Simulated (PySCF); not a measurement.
# C₅H₇B: core binding energies at several levels of theory

How much do the core binding energies of C₅H₇B (`BC(=C)C#CC`) depend on the level of theory, and what does each level cost?

Computed with PySCF 2.14.0, with density-fitted response routines of our own, on a single molecule in the gas phase. Atoms count from 0, in the outputs and in this text.

### Step 1. Starting geometry

13 atoms, charge 0, multiplicity 1; geometry from: PBE0-D3(BJ)/def2-SVP.

Bonds of the start (Å): B0–C1 1.55, C1–C2 1.36, C1–C3 1.43, C3–C4 1.22, C4–C5 1.45, B0–H6 1.21, B0–H7 1.21, C2–H8 1.09, C2–H9 1.10, C5–H10 1.10, C5–H11 1.10, C5–H12 1.10.

### Step 2. Core-electron binding energies: SCAN, X2C

Job settings and geometry (Å):

```
{"job": {"kind": "xps"}, "charge": 0, "multiplicity": 1}
B      2.093112    -0.901690     0.666876
C      1.216584     0.144357    -0.075002
C      1.843922     1.143556    -0.746364
C     -0.210377     0.050597    -0.045300
C     -1.419407    -0.065648     0.005590
C     -2.864234    -0.198797     0.067490
H      1.599913    -1.818600     1.277717
H      3.296034    -0.781797     0.621274
H      2.935719     1.197888    -0.755883
H      1.294379     1.916784    -1.293868
H     -3.351701     0.311836    -0.777793
H     -3.260650     0.240427     0.997034
H     -3.168000    -1.257304     0.044992
```

Method: delta-SCF UKS SCAN, pcX-2 on the ionised atom, pcseg-1 elsewhere, spin-free X2C.

The run is started by

```bash
OMP_NUM_THREADS=1 python probes_run.py task.json out
```

One launch serves the whole session: the jobs run in the order shown.

The log of the run:

```text
ground state, core basis on atom 0 (B), 150 functions
  cycle   1  E = -219.35492697  |g| = 4.18e-01
  cycle   2  E = -219.33264473  |g| = 4.81e-01
  cycle   3  E = -219.39802251  |g| = 1.94e-01
  cycle   4  E = -219.40941823  |g| = 3.86e-02
  cycle   5  E = -219.40985704  |g| = 1.13e-02
  cycle   6  E = -219.40989083  |g| = 4.73e-03
  cycle   7  E = -219.40989009  |g| = 4.69e-03
  cycle   8  E = -219.40989654  |g| = 7.75e-04
  cycle   9  E = -219.40989622  |g| = 2.31e-04
  E(ground) = -219.42111768 Eh
hole in B 1s of atom 0
  cycle   1  E = -211.79772208  |g| = 1.15e+00
  cycle   2  E = -210.03280184  |g| = 1.94e+00
  cycle   3  E = -212.01017458  |g| = 5.49e-01
  cycle   4  E = -212.01012748  |g| = 5.40e-01
  cycle   5  E = -212.21961354  |g| = 1.29e-01
  cycle   6  E = -212.22449053  |g| = 1.42e-01
  cycle   7  E = -212.23665105  |g| = 6.62e-02
  cycle   8  E = -212.23892458  |g| = 4.46e-02
  cycle   9  E = -212.24058254  |g| = 2.58e-02
  cycle  10  E = -212.24114056  |g| = 7.91e-03
  cycle  11  E = -212.24117520  |g| = 6.20e-03
  cycle  12  E = -212.24119918  |g| = 3.13e-03
  cycle  13  E = -212.24120884  |g| = 9.19e-04
  cycle  14  E = -212.24120985  |g| = 6.58e-04
  cycle  15  E = -212.24121098  |g| = 3.15e-04
  E(ion) = -212.25154074 Eh   <S^2> = 1.4279   hole on atom = 1.000   binding energy = 195.094 eV
ground state, core basis on atom 1 (C), 150 functions
  cycle   1  E = -219.42037295  |g| = 5.86e-02
  cycle   2  E = -219.41990588  |g| = 4.30e-02
  cycle   3  E = -219.41954874  |g| = 5.41e-02
  cycle   4  E = -219.42045687  |g| = 9.82e-03
  cycle   5  E = -219.42048276  |g| = 2.85e-03
  cycle   6  E = -219.42048412  |g| = 3.21e-04
  E(ground) = -219.43053512 Eh
hole in C 1s of atom 1
  cycle   1  E = -208.15513042  |g| = 1.51e+00
  cycle   2  E = -206.94446180  |g| = 2.07e+00
  cycle   3  E = -208.44570257  |g| = 7.10e-01
  cycle   4  E = -208.50988475  |g| = 5.94e-01
  cycle   5  E = -208.71219414  |g| = 1.83e-01
  cycle   6  E = -208.72469567  |g| = 1.22e-01
  cycle   7  E = -208.73425640  |g| = 2.05e-02
  cycle   8  E = -208.73464351  |g| = 1.07e-02
  cycle   9  E = -208.73486615  |g| = 7.85e-03
  cycle  10  E = -208.73513208  |g| = 7.78e-03
  cycle  11  E = -208.73539510  |g| = 7.29e-03
  cycle  12  E = -208.73566571  |g| = 5.54e-03
  cycle  13  E = -208.73574626  |g| = 2.08e-03
  cycle  14  E = -208.73576015  |g| = 1.25e-03
  cycle  15  E = -208.73576069  |g| = 1.09e-03
  cycle  16  E = -208.73576216  |g| = 6.39e-04
  cycle  17  E = -208.73576176  |g| = 4.72e-04
  E(ion) = -208.74407710 Eh   <S^2> = 0.9262   hole on atom = 1.000   binding energy = 290.793 eV
ground state, core basis on atom 2 (C), 150 functions
  cycle   1  E = -219.41958690  |g| = 5.97e-02
  cycle   2  E = -219.41891490  |g| = 5.42e-02
  cycle   3  E = -219.41905327  |g| = 4.76e-02
  cycle   4  E = -219.41972846  |g| = 7.72e-03
  cycle   5  E = -219.41974565  |g| = 2.56e-03
  cycle   6  E = -219.41974751  |g| = 6.47e-04
  cycle   7  E = -219.41974658  |g| = 1.60e-04
  E(ground) = -219.42925530 Eh
hole in C 1s of atom 2
  cycle   1  E = -208.14609105  |g| = 1.51e+00
  cycle   2  E = -206.71678543  |g| = 2.12e+00
  cycle   3  E = -208.47124765  |g| = 6.80e-01
  cycle   4  E = -208.50391778  |g| = 6.12e-01
  cycle   5  E = -208.73875247  |g| = 1.62e-01
  cycle   6  E = -208.74975550  |g| = 8.05e-02
  cycle   7  E = -208.75351130  |g| = 1.48e-02
  cycle   8  E = -208.75369576  |g| = 6.33e-03
  cycle   9  E = -208.75375220  |g| = 4.67e-03
  cycle  10  E = -208.75379042  |g| = 2.63e-03
  cycle  11  E = -208.75381307  |g| = 2.09e-03
  cycle  12  E = -208.75381785  |g| = 8.50e-04
  cycle  13  E = -208.75381980  |g| = 3.37e-04
  E(ion) = -208.76252933 Eh   <S^2> = 0.8296   hole on atom = 1.000   binding energy = 290.256 eV
ground state, core basis on atom 3 (C), 150 functions
  cycle   1  E = -219.42347157  |g| = 5.88e-02
  cycle   2  E = -219.42306561  |g| = 4.43e-02
  cycle   3  E = -219.42283565  |g| = 5.31e-02
  cycle   4  E = -219.42356588  |g| = 9.05e-03
  cycle   5  E = -219.42358844  |g| = 2.97e-03
  cycle   6  E = -219.42358996  |g| = 3.90e-04
  E(ground) = -219.43427100 Eh
hole in C 1s of atom 3
  cycle   1  E = -208.18564730  |g| = 1.52e+00
  cycle   2  E = -206.92885766  |g| = 2.10e+00
  cycle   3  E = -208.49810119  |g| = 7.42e-01
  cycle   4  E = -208.66623001  |g| = 4.33e-01
  cycle   5  E = -208.75702265  |g| = 1.29e-01
  cycle   6  E = -208.76578657  |g| = 4.63e-02
  cycle   7  E = -208.76683010  |g| = 2.69e-02
  cycle   8  E = -208.76742490  |g| = 1.13e-02
  cycle   9  E = -208.76768546  |g| = 7.12e-03
  cycle  10  E = -208.76789504  |g| = 4.09e-03
  cycle  11  E = -208.76794511  |g| = 2.67e-03
  cycle  12  E = -208.76796116  |g| = 1.18e-03
  cycle  13  E = -208.76796721  |g| = 7.80e-04
  cycle  14  E = -208.76796963  |g| = 5.65e-04
  cycle  15  E = -208.76797115  |g| = 4.02e-04
  E(ion) = -208.77700653 Eh   <S^2> = 0.8587   hole on atom = 1.000   binding energy = 289.999 eV
ground state, core basis on atom 4 (C), 150 functions
  cycle   1  E = -219.42344206  |g| = 6.41e-02
  cycle   2  E = -219.42188319  |g| = 8.38e-02
  cycle   3  E = -219.42297956  |g| = 5.18e-02
  cycle   4  E = -219.42366552  |g| = 1.01e-02
  cycle   5  E = -219.42369483  |g| = 2.82e-03
  cycle   6  E = -219.42369645  |g| = 4.79e-04
  E(ground) = -219.43420335 Eh
hole in C 1s of atom 4
  cycle   1  E = -208.17866417  |g| = 1.51e+00
  cycle   2  E = -206.50165957  |g| = 2.24e+00
  cycle   3  E = -208.53406423  |g| = 6.34e-01
  cycle   4  E = -208.66549475  |g| = 4.07e-01
  cycle   5  E = -208.75621292  |g| = 1.36e-01
  cycle   6  E = -208.76607447  |g| = 6.28e-02
  cycle   7  E = -208.76822280  |g| = 1.87e-02
  cycle   8  E = -208.76851101  |g| = 1.39e-02
  cycle   9  E = -208.76866907  |g| = 8.28e-03
  cycle  10  E = -208.76883636  |g| = 5.23e-03
  cycle  11  E = -208.76889421  |g| = 2.32e-03
  cycle  12  E = -208.76890596  |g| = 9.16e-04
  cycle  13  E = -208.76890908  |g| = 5.64e-04
  cycle  14  E = -208.76891027  |g| = 3.71e-04
  E(ion) = -208.77783292 Eh   <S^2> = 0.8543   hole on atom = 1.000   binding energy = 289.975 eV
ground state, core basis on atom 5 (C), 150 functions
  cycle   1  E = -219.41866753  |g| = 5.95e-02
  cycle   2  E = -219.41804706  |g| = 5.26e-02
  cycle   3  E = -219.41784748  |g| = 5.86e-02
  cycle   4  E = -219.41877149  |g| = 1.06e-02
  cycle   5  E = -219.41879987  |g| = 3.91e-04
  cycle   6  E = -219.41879989  |g| = 1.64e-04
  E(ground) = -219.42805709 Eh
hole in C 1s of atom 5
  cycle   1  E = -208.14879245  |g| = 1.50e+00
  cycle   2  E = -207.35239343  |g| = 1.83e+00
  cycle   3  E = -208.44261921  |g| = 6.91e-01
  cycle   4  E = -208.56291102  |g| = 5.15e-01
  cycle   5  E = -208.70435613  |g| = 6.09e-02
  cycle   6  E = -208.70535799  |g| = 3.21e-02
  cycle   7  E = -208.70575964  |g| = 1.88e-02
  cycle   8  E = -208.70597949  |g| = 6.80e-03
  cycle   9  E = -208.70602445  |g| = 2.78e-03
  cycle  10  E = -208.70604475  |g| = 2.18e-03
  cycle  11  E = -208.70606240  |g| = 1.54e-03
  cycle  12  E = -208.70607708  |g| = 1.23e-03
  cycle  13  E = -208.70608733  |g| = 9.00e-04
  cycle  14  E = -208.70609363  |g| = 5.71e-04
  cycle  15  E = -208.70609598  |g| = 3.35e-04
  E(ion) = -208.71468451 Eh   <S^2> = 0.7762   hole on atom = 1.000   binding energy = 291.526 eV
```

Run time: 43 s. Hardware: 1 thread of Arm Neoverse V1, shared host; peak memory 0.53 GiB.

Binding energies by hole, beside the orbital energy of the ground state; the difference holds orbital relaxation and, for a density functional, its self-interaction error:

```tsv
hole	stands for	environment	ΔSCF (eV)	−ε (eV)	⟨S²⟩
B1s on B0	B0	boron bonded to C, 2 H	195.09 (doubtful)	180.2	1.428
C1s on C1	C1	fully substituted alkene carbon	290.79 (doubtful)	274.2	0.926
C1s on C2	C2	terminal =CH2 carbon	290.26	274.4	0.830
C1s on C3	C3	alkyne carbon	290.00 (doubtful)	273.4	0.859
C1s on C4	C4	alkyne carbon	289.97 (doubtful)	273.6	0.854
C1s on C5	C5	propargylic methyl carbon	291.53	274.3	0.776
```

Doubtful: the ion did not converge, its hole moved, or its ⟨S²⟩ is well above 0.75.

### Step 3. X-ray photoelectron lines: B3LYP, X2C

Settings changed since step 2:

```diff
@@ -1,2 +1,2 @@
-{"job": {"kind": "xps"}, "charge": 0, "multiplicity": 1}
+{"job": {"kind": "xps", "xc": "B3LYP"}, "charge": 0, "multiplicity": 1}
 B      2.093112    -0.901690     0.666876
```

Level: delta-SCF UKS B3LYP, pcX-2 on the ionised atom, pcseg-1 elsewhere, spin-free X2C.

The log of the run:

```text
ground state, core basis on atom 0 (B), 150 functions
  cycle   1  E = -219.52240234  |g| = 3.31e-01
  cycle   2  E = -219.51935529  |g| = 3.42e-01
  cycle   3  E = -219.55213054  |g| = 1.24e-01
  cycle   4  E = -219.55604865  |g| = 3.39e-02
  cycle   5  E = -219.55631884  |g| = 1.21e-02
  cycle   6  E = -219.55634902  |g| = 6.29e-03
  cycle   7  E = -219.55635829  |g| = 9.96e-04
  cycle   8  E = -219.55635934  |g| = 7.71e-05
  E(ground) = -219.55636002 Eh
hole in B 1s of atom 0
  cycle   1  E = -211.92955179  |g| = 1.15e+00
  cycle   2  E = -210.34498575  |g| = 1.87e+00
  cycle   3  E = -212.17194229  |g| = 5.16e-01
  cycle   4  E = -212.30367824  |g| = 3.06e-01
  cycle   5  E = -212.34977810  |g| = 1.52e-01
  cycle   6  E = -212.36156061  |g| = 4.29e-02
  cycle   7  E = -212.36359497  |g| = 2.73e-02
  cycle   8  E = -212.36461365  |g| = 2.19e-02
  cycle   9  E = -212.36556128  |g| = 1.42e-02
  cycle  10  E = -212.36583497  |g| = 5.09e-03
  cycle  11  E = -212.36585251  |g| = 1.68e-03
  cycle  12  E = -212.36585500  |g| = 7.67e-04
  cycle  13  E = -212.36585546  |g| = 4.21e-04
  E(ion) = -212.36587985 Eh   <S^2> = 1.2509   hole on atom = 1.000   binding energy = 195.663 eV
ground state, core basis on atom 1 (C), 150 functions
  cycle   1  E = -219.56416443  |g| = 4.33e-02
  cycle   2  E = -219.56400579  |g| = 3.00e-02
  cycle   3  E = -219.56398408  |g| = 3.17e-02
  cycle   4  E = -219.56422789  |g| = 6.71e-03
  cycle   5  E = -219.56423840  |g| = 1.19e-03
  cycle   6  E = -219.56423942  |g| = 2.02e-04
  E(ground) = -219.56434306 Eh
hole in C 1s of atom 1
  cycle   1  E = -208.30492959  |g| = 1.52e+00
  cycle   2  E = -207.48328576  |g| = 1.92e+00
  cycle   3  E = -208.73407291  |g| = 5.39e-01
  cycle   4  E = -208.79040069  |g| = 4.05e-01
  cycle   5  E = -208.87134889  |g| = 8.38e-02
  cycle   6  E = -208.87405850  |g| = 3.66e-02
  cycle   7  E = -208.87484025  |g| = 1.02e-02
  cycle   8  E = -208.87492810  |g| = 3.06e-03
  cycle   9  E = -208.87496198  |g| = 1.93e-03
  cycle  10  E = -208.87498837  |g| = 1.29e-03
  cycle  11  E = -208.87499830  |g| = 5.24e-04
  cycle  12  E = -208.87499956  |g| = 1.91e-04
  E(ion) = -208.87513249 Eh   <S^2> = 0.7814   hole on atom = 1.000   binding energy = 290.868 eV
ground state, core basis on atom 2 (C), 150 functions
  cycle   1  E = -219.56376855  |g| = 4.51e-02
  cycle   2  E = -219.56347756  |g| = 3.81e-02
  cycle   3  E = -219.56366762  |g| = 2.68e-02
  cycle   4  E = -219.56386969  |g| = 1.78e-03
  cycle   5  E = -219.56387095  |g| = 4.31e-04
  E(ground) = -219.56385821 Eh
hole in C 1s of atom 2
  cycle   1  E = -208.29319082  |g| = 1.51e+00
  cycle   2  E = -207.12026333  |g| = 2.05e+00
  cycle   3  E = -208.70843097  |g| = 5.55e-01
  cycle   4  E = -208.73983087  |g| = 4.96e-01
  cycle   5  E = -208.88310603  |g| = 1.20e-01
  cycle   6  E = -208.88935924  |g| = 4.47e-02
  cycle   7  E = -208.89047983  |g| = 8.46e-03
  cycle   8  E = -208.89053199  |g| = 3.75e-03
  cycle   9  E = -208.89055522  |g| = 1.93e-03
  cycle  10  E = -208.89057189  |g| = 1.05e-03
  cycle  11  E = -208.89057531  |g| = 5.17e-04
  cycle  12  E = -208.89057597  |g| = 1.45e-04
  E(ion) = -208.89060222 Eh   <S^2> = 0.7875   hole on atom = 1.000   binding energy = 290.434 eV
ground state, core basis on atom 3 (C), 150 functions
  cycle   1  E = -219.56737964  |g| = 4.49e-02
  cycle   2  E = -219.56715815  |g| = 3.58e-02
  cycle   3  E = -219.56722264  |g| = 3.21e-02
  cycle   4  E = -219.56746795  |g| = 6.71e-03
  cycle   5  E = -219.56747914  |g| = 1.48e-03
  cycle   6  E = -219.56748038  |g| = 1.76e-04
  E(ground) = -219.56764020 Eh
hole in C 1s of atom 3
  cycle   1  E = -208.33276927  |g| = 1.52e+00
  cycle   2  E = -207.31127277  |g| = 2.02e+00
  cycle   3  E = -208.72077417  |g| = 6.31e-01
  cycle   4  E = -208.84242978  |g| = 3.44e-01
  cycle   5  E = -208.90018855  |g| = 7.38e-02
  cycle   6  E = -208.90306626  |g| = 2.40e-02
  cycle   7  E = -208.90337520  |g| = 9.72e-03
  cycle   8  E = -208.90345175  |g| = 4.30e-03
  cycle   9  E = -208.90349040  |g| = 2.09e-03
  cycle  10  E = -208.90351127  |g| = 8.41e-04
  cycle  11  E = -208.90351235  |g| = 3.08e-04
  E(ion) = -208.90369441 Eh   <S^2> = 0.7810   hole on atom = 1.000   binding energy = 290.181 eV
ground state, core basis on atom 4 (C), 150 functions
  cycle   1  E = -219.56722205  |g| = 4.69e-02
  cycle   2  E = -219.56659743  |g| = 5.49e-02
  cycle   3  E = -219.56711005  |g| = 3.10e-02
  cycle   4  E = -219.56735286  |g| = 2.71e-03
  cycle   5  E = -219.56735447  |g| = 3.83e-04
  E(ground) = -219.56745268 Eh
hole in C 1s of atom 4
  cycle   1  E = -208.32573830  |g| = 1.52e+00
  cycle   2  E = -207.08193027  |g| = 2.11e+00
  cycle   3  E = -208.74761199  |g| = 5.49e-01
  cycle   4  E = -208.85011490  |g| = 3.18e-01
  cycle   5  E = -208.90019935  |g| = 8.62e-02
  cycle   6  E = -208.90401327  |g| = 3.36e-02
  cycle   7  E = -208.90454552  |g| = 9.54e-03
  cycle   8  E = -208.90461782  |g| = 5.90e-03
  cycle   9  E = -208.90465712  |g| = 2.48e-03
  cycle  10  E = -208.90467938  |g| = 1.36e-03
  cycle  11  E = -208.90468431  |g| = 2.84e-04
  E(ion) = -208.90474784 Eh   <S^2> = 0.7836   hole on atom = 1.000   binding energy = 290.147 eV
ground state, core basis on atom 5 (C), 150 functions
  cycle   1  E = -219.56235999  |g| = 4.24e-02
  cycle   2  E = -219.56234481  |g| = 1.57e-02
  cycle   3  E = -219.56234523  |g| = 1.53e-02
  cycle   4  E = -219.56239216  |g| = 5.84e-03
  cycle   5  E = -219.56240186  |g| = 5.00e-04
  E(ground) = -219.56237066 Eh
hole in C 1s of atom 5
  cycle   1  E = -208.29693550  |g| = 1.51e+00
  cycle   2  E = -207.78768285  |g| = 1.69e+00
  cycle   3  E = -208.71899865  |g| = 5.07e-01
  cycle   4  E = -208.75861532  |g| = 4.15e-01
  cycle   5  E = -208.84585327  |g| = 3.73e-02
  cycle   6  E = -208.84632024  |g| = 2.01e-02
  cycle   7  E = -208.84651989  |g| = 6.36e-03
  cycle   8  E = -208.84654433  |g| = 1.75e-03
  cycle   9  E = -208.84654727  |g| = 7.39e-04
  cycle  10  E = -208.84654790  |g| = 3.78e-04
  E(ion) = -208.84647744 Eh   <S^2> = 0.7594   hole on atom = 1.000   binding energy = 291.594 eV
```

Wall time 44 s (1 thread of Arm Neoverse V1, shared host); peak memory 0.59 GiB.

The holes in one table. −ε is the ground-state orbital energy:

```tsv
hole	stands for	environment	ΔSCF (eV)	−ε (eV)	⟨S²⟩
B1s on B0	B0	boron bonded to C, 2 H	195.66 (doubtful)	183.8	1.251
C1s on C1	C1	fully substituted alkene carbon	290.87	277.5	0.781
C1s on C2	C2	terminal =CH2 carbon	290.43	277.8	0.788
C1s on C3	C3	alkyne carbon	290.18	276.8	0.781
C1s on C4	C4	alkyne carbon	290.15	277.0	0.784
C1s on C5	C5	propargylic methyl carbon	291.59	277.6	0.759
```

Doubtful: the ion did not converge, its hole moved, or its ⟨S²⟩ is well above 0.75.

[end of part 1 of 4]
